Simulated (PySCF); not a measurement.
# triplet TiO2 at 6 levels

We compute a comparison of 6 runs (U-r2SCAN/aug-cc-pVDZ, UBHLYP/aug-cc-pVDZ, UBLYP/aug-cc-pVDZ, UM06-L/aug-cc-pVDZ, UPBE/aug-cc-pVDZ, UPBE0/aug-cc-pVDZ) of triplet TiO2. The job is set up through a Python script.

The calculation is run with PySCF 2.14.0.

1 further run of the same task is left out (set aside as unsound or not needed).

**1. Starting point**

TiO2: 3 atoms, total charge 0, spin state triplet. As SMILES of the parent species, `[O]=[Ti]=[O]`. Geometry: relaxed at PBE0-D4/def2-TZVP. That shape belongs to the parent species and isn't relaxed for this state.

Bond lengths: O1–Ti2 1.628 Å, Ti2–O3 1.628 Å. Angles: O1–Ti2–O3 111.8°.

**2. A single-point energy at U-r2SCAN/aug-cc-pVDZ (run 1)**

input.py

```python
from pyscf import gto, dft

molecule = gto.Mole()
molecule.atom = 'O 0.921000 0.928800 0.444600; Ti 0.135000 -0.492000 0.331600; O -1.056100 -0.436800 -0.776200'
molecule.spin = 2
molecule.max_memory = 1860
molecule.verbose = 3
molecule.basis = 'aug-cc-pvdz'
molecule.build()

mf = dft.UKS(molecule)
mf.xc = 'r2scan'
mf.grids.level = 5
mf.conv_tol = 1e-10
mf.kernel()
if not mf.converged:
    mf = mf.newton().run(mf.mo_coeff, mf.mo_occ)

e_final = mf.e_tot
print('E(%s) = %.9f' % ('R2SCAN', e_final))
```

Command:

```console
OMP_NUM_THREADS=1 python input.py
```

Output:

```text
WARN: HOMO -0.177931648247077 >= LUMO -0.443515717918207

WARN: HOMO -0.123172701215759 >= LUMO -0.128530353952768

WARN: HOMO -0.117706641683888 >= LUMO -0.135815995074545

WARN: HOMO -0.181607820478462 >= LUMO -0.256296072047046

WARN: HOMO -0.160847306969149 >= LUMO -0.233530205124354

WARN: HOMO -0.161410918033371 >= LUMO -0.233754799313244

WARN: HOMO -0.163111270242676 >= LUMO -0.235434975080675

WARN: HOMO -0.164092746343026 >= LUMO -0.236420550869467

WARN: HOMO -0.165476968220916 >= LUMO -0.237587974878138

WARN: HOMO -0.165550370402074 >= LUMO -0.237676102523574

WARN: HOMO -0.165656867838968 >= LUMO -0.237809691801831

WARN: HOMO -0.165660963898871 >= LUMO -0.237824928476945

WARN: HOMO -0.165655664069608 >= LUMO -0.237819109725287

WARN: HOMO -0.165656030339086 >= LUMO -0.237819762898867

WARN: HOMO -0.165654834962374 >= LUMO -0.237818164029737

converged SCF energy = -999.822868935329  <S^2> = 2.0177693  2S+1 = 3.0118229
E(R2SCAN) = -999.822868935
```

It took 59 s on 1 thread of Arm Neoverse V2, shared host; peak memory 0.58 GiB.

**3. A single-point energy at UBHLYP/aug-cc-pVDZ (run 2)**

calc.py

```python
from pyscf import gto, dft

system = gto.M(
    atom=[
    ('O', (0.921000, 0.928800, 0.444600)),
    ('Ti', (0.135000, -0.492000, 0.331600)),
    ('O', (-1.056100, -0.436800, -0.776200)),
],
    spin=2,
    verbose=3,
    max_memory=1860,
    basis='aug-cc-pvdz',
)

calc0 = dft.UKS(system, xc='bhandhlyp')
calc0.grids.level = 5
calc0.conv_tol = 1e-10
calc0.kernel()
if not calc0.converged:
    calc0 = calc0.newton().run(calc0.mo_coeff, calc0.mo_occ)

e_tot = calc0.e_tot
print('Final energy', e_tot)
```

Command:

```console
OMP_NUM_THREADS=1 python calc.py
```

Output:

```text
WARN: HOMO -0.16095307486231 >= LUMO -0.474260662935697

converged SCF energy = -999.777166579131  <S^2> = 2.0784563  2S+1 = 3.051856
Final energy -999.777166579131
```

Wall time 41 s (1 thread of Arm Neoverse V2, shared host); peak memory 0.54 GiB.

**4. A single-point energy at UBLYP/aug-cc-pVDZ (run 3)**

run.py

```python
from pyscf import gto, dft

system = gto.Mole()
system.atom = '''
O      1.740438     1.755178     0.840172
Ti     0.255113    -0.929745     0.626633
O     -1.995740    -0.825432    -1.466805
'''
system.basis = 'aug-cc-pvdz'
system.unit = 'bohr'
system.spin = 2
system.max_memory = 1860
system.charge = 0
system.verbose = 4
system.build()

myscf = dft.UKS(system, xc='blyp')
myscf.conv_tol = 1e-10
myscf.grids.level = 5
myscf.kernel()
if not myscf.converged:
    myscf = myscf.newton().run(myscf.mo_coeff, myscf.mo_occ)

energy = myscf.e_tot
print('Final energy', energy)
```

Command:

```console
OMP_NUM_THREADS=1 python run.py
```

Output:

```text
PySCF version 2.14.0

[... 54 lines left out ...]
[... the frontier-level lines of each cycle are left out ...]
[... 17 lines left out ...]
[... 17 lines left out ...]
[... 17 lines left out ...]
[... 17 lines left out ...]
[... 1 line left out ...]
cycle= 13 E= -999.956031513271  delta_E= -2.32e-10  |g|= 5.94e-06  |ddm|= 9.32e-05


cycle= 14 E= -999.956031513292  delta_E= -2.11e-11  |g|= 2.47e-06  |ddm|= 6.53e-05


Extra cycle  E= -999.95603151328  delta_E= 1.14e-11  |g|= 6.22e-06  |ddm|= 3.85e-05
converged SCF energy = -999.95603151328  <S^2> = 2.0076617  2S+1 = 3.0051035
Final energy -999.9560315132803
```

Wall time 26 s (1 thread of Arm Neoverse V2, shared host); peak memory 0.54 GiB.

Runs 4 to 5 aren't shown in full; the table further down has their settings and results.

**5. A single-point energy at UPBE0/aug-cc-pVDZ (run 6)**

job.py

```python
from pyscf import gto, dft

system = gto.M(
    atom='O 0.921000 0.928800 0.444600; Ti 0.135000 -0.492000 0.331600; O -1.056100 -0.436800 -0.776200',
    max_memory=1860,
    basis='aug-cc-pvdz',
    verbose=3,
    spin=2,
)

ks = dft.UKS(system)
ks.xc = 'pbe0'
ks.conv_tol = 1e-10
ks.grids.level = 5
ks.kernel()
if not ks.converged:
    ks = ks.newton().run(ks.mo_coeff, ks.mo_occ)

energy = ks.e_tot
print('Final energy', energy)
```

Command:

```console
OMP_NUM_THREADS=1 python job.py
```

Output:

```text
WARN: HOMO -0.16936761254269 >= LUMO -0.453820688375687

WARN: HOMO -0.214577353412341 >= LUMO -0.220026719647307

WARN: HOMO -0.199059618642258 >= LUMO -0.201795021829802

WARN: HOMO -0.196572266065689 >= LUMO -0.202750041591935

WARN: HOMO -0.19677473178248 >= LUMO -0.202192858398242

WARN: HOMO -0.196717014702423 >= LUMO -0.201639610318205

WARN: HOMO -0.196498105616208 >= LUMO -0.200414491304607

WARN: HOMO -0.196151068641934 >= LUMO -0.199793040723261

WARN: HOMO -0.195911811019081 >= LUMO -0.199476225817386

WARN: HOMO -0.19584557549483 >= LUMO -0.199319768695922

WARN: HOMO -0.195764475673495 >= LUMO -0.199175670595272

WARN: HOMO -0.195776165366976 >= LUMO -0.199176372104667

WARN: HOMO -0.195733139884475 >= LUMO -0.199067521529963

WARN: HOMO -0.195730018369395 >= LUMO -0.19906208537192

WARN: HOMO -0.195726495707257 >= LUMO -0.199055856078621

WARN: HOMO -0.195725852521812 >= LUMO -0.19905523008735

WARN: HOMO -0.195727088178071 >= LUMO -0.199057567429595

WARN: HOMO -0.195726335999614 >= LUMO -0.199057711417391

converged SCF energy = -999.544415710492  <S^2> = 2.0322408  2S+1 = 3.0214174
Final energy -999.5444157104918
```

Run time: 35 s. Hardware: 1 thread of Arm Neoverse V2, shared host; peak memory 0.54 GiB.

**6. The series**

```tsv
run	level	energy (Eh)	dipole moment (D)	HOMO energy (eV)	⟨S²⟩	wall time
1	U-r2SCAN/aug-cc-pVDZ	-999.822869	3.62	-4.51	2.018	59 s
2	UBHLYP/aug-cc-pVDZ	-999.777167	4.92	-6.46	2.078	41 s
3	UBLYP/aug-cc-pVDZ	-999.956032	3.07	-4.18	2.008	26 s
4	UM06-L/aug-cc-pVDZ	-999.868351	4.71	-3.66	2.017	79 s
5	UPBE/aug-cc-pVDZ	-999.564827	3.08	-4.27	2.007	26 s
6	UPBE0/aug-cc-pVDZ	-999.544416	3.96	-5.33	2.032	35 s
```

**7. What came out**

| quantity | value |
| --- | --- |
| run 6: total energy | -999.54442 Eh |
| run 6: dipole moment | 3.96 D |
| run 6: HOMO energy (highest over α and β) | -5.33 eV |
| run 6: ⟨S²⟩ | 2.032 |

**Reading.** The dipole moment (its size) runs from 3.07 D (UBLYP/aug-cc-pVDZ) to 4.92 D (UBHLYP/aug-cc-pVDZ). Totals of different functionals can't be ranked against each other. All runs together took 4.4 min, the longest 79 s.
